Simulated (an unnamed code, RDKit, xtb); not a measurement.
# Isomers of C5H8OSi, a sample narrowed down, part 2 of 2

A sample of isomers of C5H8OSi is drawn. Aim: find which of them has the lowest free energy at 298.15 K, then its properties. The sample is small against all isomers, and the most stable one of this formula need not be in it.

xtb, the unnamed code and PySCF; isolated molecules. Earlier steps stand in the parts before.

**7. Harmonic analysis of the finalists**

The lowest few in one piece go on as finalists. In this search the thermal terms come from GFN2-xTB at its own nearest minimum. The first, c403a:

start.xyz

```xyz
15
c403a
C      4.140561     0.293081    -1.105678
C      3.168985    -0.074574    -0.255073
C      1.794568    -0.250588    -0.671019
C      0.736775    -0.616260     0.096427
C     -0.571042    -0.725929    -0.568560
O     -1.588508    -1.041534     0.003442
Si     0.689376    -1.016048     1.941519
H      3.929604     0.476300    -2.164037
H      5.173026     0.421925    -0.772941
H      3.408168    -0.252452     0.797548
H      1.600837    -0.061725    -1.738449
H     -0.221980    -0.068395     2.643822
H      0.223471    -2.417017     2.146430
H      2.058134    -0.879937     2.524864
H     -0.575235    -0.494499    -1.666601
```

Command:

```
$ xtb start.xyz --gfn 2 --ohess tight
```

Log, shortened:

```text
* xtb version 6.7.1
[...]
          :  # basis functions                  42          :
[...]
          :  # electrons                        38          :
[...]
          :  Hamiltonian                  GFN2-xTB          :
[...]
          :  net charge                          0          :
          :  unpaired electrons                  0          :
[...]
   *** convergence criteria satisfied after 13 iterations ***
[...]
   *** GEOMETRY OPTIMIZATION CONVERGED AFTER 11 ITERATIONS ***
[...]
   *** convergence criteria satisfied after 3 iterations ***
[...]
         ::                     SUMMARY                     ::
         :::::::::::::::::::::::::::::::::::::::::::::::::::::
         :: total energy             -20.500565783658 Eh    ::
         :: gradient norm              0.000040084901 Eh/a0 ::
         :: HOMO-LUMO gap              2.356157241793 eV    ::
         ::.................................................::
         :: SCC energy               -20.803678477973 Eh    ::
         :: -> isotropic ES            0.034380739120 Eh    ::
         :: -> anisotropic ES          0.003884466901 Eh    ::
         :: -> anisotropic XC          0.011146847348 Eh    ::
         :: -> dispersion             -0.010802773695 Eh    ::
         :: repulsion energy           0.303112694315 Eh    ::
         :: add. restraining           0.000000000000 Eh    ::
         :: total charge              -0.000000000000 e     ::
         :::::::::::::::::::::::::::::::::::::::::::::::::::::
[...]
        19        2.0000           -0.3918373             -10.6624 (HOMO)
        20                         -0.3052500              -8.3063 (LUMO)
[...]
molecular dipole:
                 x           y           z       tot (Debye)
 q only:        1.325       0.247       0.030
   full:        1.315       0.358      -0.503       3.693
molecular quadrupole (traceless):
[...]
          | TOTAL ENERGY              -20.500565783659 Eh   |
          | TOTAL ENTHALPY            -20.384440590478 Eh   |
          | TOTAL FREE ENERGY         -20.428607659769 Eh   |
          | GRADIENT NORM               0.000040173265 Eh/α |
[...]
```

**8. Thermal terms of the finalists**

As xtb prints them, at 298.15 K, with its own treatment of low modes:

| label | SMILES | spin | lowest mode (cm⁻¹) | zero-point (kcal/mol) | G − E (kcal/mol) |
| --- | --- | --- | --- | --- | --- |
| c403a | C=C/C=C(\[SiH3])C=O | singlet | 65 | 66.5 | 45.2 |
| c827b | O=C/C=C/C=C/[SiH3] | singlet | 65 | 66.4 | 44.7 |
| c913a | C=C/C=C(/[SiH3])C=O | singlet | 58 | 66.5 | 45.1 |
| c802a | C=C([SiH3])/C=C/C=O | singlet | 67 | 66.4 | 45.1 |
| c159b | C=C/C([SiH3])=C/C=O | singlet | 54i | 67.1 | 47.3 |
| c183a | C=C/C(C=O)=C/[SiH3] | singlet | 27i | 67.0 | 47.0 |

c159b, c183a keep an imaginary mode, so the thermal terms were not taken at a true minimum.

**9. The final energy**

Single points at CCSD(T)/def2-SVP + MP2/def2-TZVPP - MP2/def2-SVP on the refined geometries decide the order.

c403a, CCSD(T)/def2-SVP:

input.yaml

```yaml
basis:
  gaussian: {orbitals: def2-SVP}
crystal:
  periodic: [false, false, false]
  atoms:
    - {symbol: C, position_ang: [4.140561, 0.293081, -1.105678]}
    - {symbol: C, position_ang: [3.168985, -0.074574, -0.255073]}
    - {symbol: C, position_ang: [1.794568, -0.250588, -0.671019]}
    - {symbol: C, position_ang: [0.736775, -0.616260, 0.096427]}
    - {symbol: C, position_ang: [-0.571042, -0.725929, -0.568560]}
    - {symbol: O, position_ang: [-1.588508, -1.041534, 0.003442]}
    - {symbol: Si, position_ang: [0.689376, -1.016048, 1.941519]}
    - {symbol: H, position_ang: [3.929604, 0.476300, -2.164037]}
    - {symbol: H, position_ang: [5.173026, 0.421925, -0.772941]}
    - {symbol: H, position_ang: [3.408168, -0.252452, 0.797548]}
    - {symbol: H, position_ang: [1.600837, -0.061725, -1.738449]}
    - {symbol: H, position_ang: [-0.221980, -0.068395, 2.643822]}
    - {symbol: H, position_ang: [0.223471, -2.417017, 2.146430]}
    - {symbol: H, position_ang: [2.058134, -0.879937, 2.524864]}
    - {symbol: H, position_ang: [-0.575235, -0.494499, -1.666601]}
correlation: {method: ccsd_t, frozen_orbitals: {O: 1, C: 1, Si: 5, H: 0}}
```

Command:

```
$ dft run input.yaml --threads 2 --pin off --max-ram 5220MiB --events-out events.jsonl --progress --plain --runs-dir runs
```

Log, shortened:

```text
Warning: RAYON_NUM_THREADS=2 ignored (pool sized by the plan → 2); use --threads N
Functional definition: HF
  name "HF"
[...]
1434 factors; integrals over basis functions are off by at most 1.5e-3 eV
[...]
mean field -15169.13350448 eV, -557.4553742817 hartree, gradient 2.0e-6 eV, S^2 0.000000; 0 other end points of the search recorded, 0 dependent functions left out; unrestricted orbitals would lower it
11 core orbitals not correlated: weight in the atoms' cores, before any rotation towards them, 1.000 or more for the frozen orbitals, at most 0.000 for the correlated occupied ones
reference -15169.13350448 eV, -557.4553742817 hartree; 19, 19 occupied and 112, 112 virtual orbitals, 1434 factors
second order -25.44031362 eV of doubles, -0.00000000 eV of singles
cycle   1  -26.15125012 eV  change   -7.1e-1 eV  update   1.4e-1
[...]
cycle  11  -27.19911662 eV  change    4.6e-5 eV  update   1.3e-5
perturbative correction -1.05194260 eV, -0.0386581775 hartree
Total energy: -15197.38456370 eV, -558.4935815587 hartree
```

It took 28 s on 2 threads of Intel Xeon Platinum 8488C (Sapphire Rapids), shared host; peak memory 1.2 GiB.

**10. c403a at MP2/def2-TZVPP**

input.yaml, as its differences from that of step 9:

```diff
@@ -1,3 +1 @@
-basis:
-  gaussian: {orbitals: def2-SVP}
 crystal:
@@ -20,2 +18,7 @@
     - {symbol: H, position_ang: [-0.575235, -0.494499, -1.666601]}
-correlation: {method: ccsd_t, frozen_orbitals: {O: 1, C: 1, Si: 5, H: 0}}
+basis:
+  gaussian:
+    orbitals: def2-TZVPP
+correlation:
+  method: mp2
+  frozen_orbitals: {O: 1, C: 1, Si: 5, H: 0}
```

Command:

```
$ dft run input.yaml --threads 2 --pin off --max-ram 5220MiB --events-out events.jsonl --progress --plain --runs-dir runs
```

Log:

```text
Warning: RAYON_NUM_THREADS=2 ignored (pool sized by the plan → 2); use --threads N
[... 2 set-up lines as earlier in the session ...]
  exchange = exact_x
  correlation = 0
2026 factors; integrals over basis functions are off by at most 1.2e-3 eV
mean field evaluation 1: about -15174.6645 eV, gradient 4.3e1 eV
mean field evaluation 2: about -15175.0590 eV, gradient 4.3e1 eV
mean field evaluation 4: about -15180.0553 eV, gradient 6.9e0 eV
mean field evaluation 8: about -15180.2057 eV, gradient 5.3e-1 eV
mean field evaluation 16: about -15180.2080 eV, gradient 5.4e-6 eV
mean field -15180.20796560 eV, -557.8623532211 hartree, gradient 5.4e-6 eV, S^2 0.000000; 0 other end points of the search recorded, 0 dependent functions left out; unrestricted orbitals would lower it
11 core orbitals not correlated: weight in the atoms' cores, before any rotation towards them, 1.000 or more for the frozen orbitals, at most 0.000 for the correlated occupied ones
reference -15180.20796560 eV, -557.8623532211 hartree; 19, 19 occupied and 310, 310 virtual orbitals, 2026 factors
second order -31.22437494 eV of doubles, -0.00000000 eV of singles
Total energy: -15211.43234054 eV, -559.0098278357 hartree
```

Run time: 13 s. Hardware: 2 threads of Intel Xeon Platinum 8488C (Sapphire Rapids), shared host; peak memory 1.1 GiB.

**11. c827b at CCSD(T)/def2-SVP**

input.yaml

```yaml
crystal:
  periodic: [false, false, false]
  atoms:
    - symbol: C
      position_ang: [-3.368792, 2.555020, -1.176935]
    - symbol: C
      position_ang: [-2.734191, 1.380087, -0.553314]
    - symbol: C
      position_ang: [-1.391779, 1.289784, -0.446846]
    - symbol: C
      position_ang: [-0.686876, 0.176508, 0.148728]
    - symbol: C
      position_ang: [0.657801, 0.106164, 0.244742]
    - symbol: O
      position_ang: [-2.762840, 3.498823, -1.626966]
    - symbol: Si
      position_ang: [1.578052, -1.327944, 1.012346]
    - symbol: H
      position_ang: [-4.486847, 2.526743, -1.213636]
    - symbol: H
      position_ang: [-3.385857, 0.583282, -0.179447]
    - symbol: H
      position_ang: [-0.799728, 2.124187, -0.842563]
    - symbol: H
      position_ang: [-1.306670, -0.642750, 0.535875]
    - symbol: H
      position_ang: [1.234826, 0.950488, -0.157071]
    - symbol: H
      position_ang: [0.588069, -2.341740, 1.485125]
    - symbol: H
      position_ang: [2.497375, -1.954835, 0.013456]
    - symbol: H
      position_ang: [2.405795, -0.860924, 2.166732]
basis:
  gaussian: {orbitals: def2-SVP}
correlation: {method: ccsd_t, frozen_orbitals: {O: 1, C: 1, Si: 5, H: 0}}
```

Command:

```
$ dft run input.yaml --threads 2 --pin off --max-ram 5220MiB --events-out events.jsonl --progress --plain --runs-dir runs
```

Log, shortened:

```text
Warning: RAYON_NUM_THREADS=2 ignored (pool sized by the plan → 2); use --threads N
[... 2 set-up lines as earlier in the session ...]
[...]
1435 factors; integrals over basis functions are off by at most 1.5e-3 eV
[...]
mean field -15169.11653377 eV, -557.4547506196 hartree, gradient 1.5e-6 eV, S^2 0.000000; 0 other end points of the search recorded, 0 dependent functions left out; unrestricted orbitals would lower it
11 core orbitals not correlated: weight in the atoms' cores, before any rotation towards them, 1.000 or more for the frozen orbitals, at most 0.000 for the correlated occupied ones
reference -15169.11653377 eV, -557.4547506196 hartree; 19, 19 occupied and 112, 112 virtual orbitals, 1435 factors
second order -25.36426244 eV of doubles, -0.00000000 eV of singles
cycle   1  -26.10947068 eV  change   -7.5e-1 eV  update   1.4e-1
[...]
cycle  10  -27.14793010 eV  change   -3.1e-5 eV  update   3.5e-5
perturbative correction -1.03871578 eV, -0.0381721008 hartree
Total energy: -15197.30317965 eV, -558.4905907502 hartree
```

Wall time 27 s (2 threads of Intel Xeon Platinum 8488C (Sapphire Rapids), shared host); peak memory 1.2 GiB.

For c403a, c827b, c913a, c802a, c159b, c183a the log finds that unrestricted Hartree-Fock orbitals lie lower, a sign to watch the closed-shell reference there.

**12. Putting it together**

Energies in kcal/mol from c403a; G adds the thermal terms to the CCSD(T)/def2-SVP + MP2/def2-TZVPP - MP2/def2-SVP energy. The columns left of the relaxed level are at the tight-binding geometries.

```
label               SMILES     spin  GFN2-xTB  HF/STO-3G  r2SCAN-D4/def2-SVP  PBE0-D3(BJ)/def2-SVP  HF/def2-SVP  MP2/def2-SVP  CCSD(T)/def2-SVP + MP2/def2-TZVPP - MP2/def2-SVP    G  share at equilibrium     T1
c403a  C=C/C=C(\[SiH3])C=O  singlet       0.0        0.0                 0.0                   0.0          0.0           0.0                                               0.0  0.0                82.6 %  0.015
c802a  C=C([SiH3])/C=C/C=O  singlet       2.7       -0.6                 2.4                   2.6          2.0           2.4                                               1.5  1.4                 7.7 %  0.015
c827b   O=C/C=C/C=C/[SiH3]  singlet       1.8       -2.8                 1.5                   1.9          0.4           2.1                                               2.1  1.6                 5.5 %  0.015
c913a  C=C/C=C(/[SiH3])C=O  singlet       1.3        1.2                 2.2                   2.0          1.7           2.0                                               1.9  1.8                 4.2 %  0.015
c159b  C=C/C([SiH3])=C/C=O  singlet      -1.7        6.8                 4.9                   2.9          6.1           4.0                                               3.4  5.5               < 0.1 %  0.016
c183a  C=C/C(C=O)=C/[SiH3]  singlet       0.4        2.8                 5.7                   4.2          5.2           4.3                                               3.8  5.7               < 0.1 %  0.015
```

Lowest found: c403a, `C=C/C=C(\[SiH3])C=O`, a singlet. Bond lengths: C1–C2 1.343 Å, C2–C3 1.447 Å, C3–C4 1.357 Å, C4–C5 1.471 Å, C5–O6 1.209 Å, C4–Si7 1.889 Å, C1–H8 1.095 Å, C1–H9 1.092 Å, C2–H10 1.094 Å, C3–H11 1.101 Å, Si7–H12 1.491 Å, Si7–H13 1.491 Å, Si7–H14 1.494 Å, C5–H15 1.122 Å. Some angles: C1–C2–C3 122.6°, C2–C3–C4 127.6°, C3–C4–C5 117.2°, C3–C4–Si7 129.0°, C5–C4–Si7 113.8°, C4–C5–O6 123.6°, C1–C2–H10 119.7°, C3–C2–H10 117.7°, C2–C1–H8 121.3°, C2–C1–H9 121.6°.

```xyz
15

C     4.1406    0.2931   -1.1057
C     3.1690   -0.0746   -0.2551
C     1.7946   -0.2506   -0.6710
C     0.7368   -0.6163    0.0964
C    -0.5710   -0.7259   -0.5686
O    -1.5885   -1.0415    0.0034
Si    0.6894   -1.0160    1.9415
H     3.9296    0.4763   -2.1640
H     5.1730    0.4219   -0.7729
H     3.4082   -0.2525    0.7975
H     1.6008   -0.0617   -1.7384
H    -0.2220   -0.0684    2.6438
H     0.2235   -2.4170    2.1464
H     2.0581   -0.8799    2.5249
H    -0.5752   -0.4945   -1.6666
```

**13. Results**

The summary covers parts 1 to 2.

```
                                 quantity                                                                     value
                   lowest structure found                                              C=C/C=C(\[SiH3])C=O, singlet
                            next finalist                    C=C([SiH3])/C=C/C=O, singlet, 1.4 kcal/mol higher in G
share at equilibrium, among the finalists                                                                    82.6 %
                                   funnel  24 starts, 24 minima at GFN2-xTB, 18 screening runs, 6 relaxed, 6 ranked
```

In words: The lowest structure found is `C=C/C=C(\[SiH3])C=O`. Its margin of 1.4 kcal/mol is inside the likely error of CCSD(T)/def2-SVP + MP2/def2-TZVPP - MP2/def2-SVP with harmonic terms (about 1.5 kcal/mol), so the order of the first two is not settled. r2SCAN-D4/def2-SVP, PBE0-D3(BJ)/def2-SVP, HF/def2-SVP and MP2/def2-SVP already put its bonding pattern lowest among the structures in one piece; GFN2-xTB favours the singlet C=C/C([SiH3])=C/C=O; HF/STO-3G favours the singlet O=C/C=C/C=C/[SiH3]. 8 minima inside the window were never screened. The search is not exhaustive (a finite list of starts, one conformer a finalist), so a lower isomer can't be ruled out. Only 12 drawn patterns were tried, so whole families of isomers are missing, and the result ranks this sample alone. The lowest isomer need not be the one that is made and kept in a bottle, which depends on barriers.
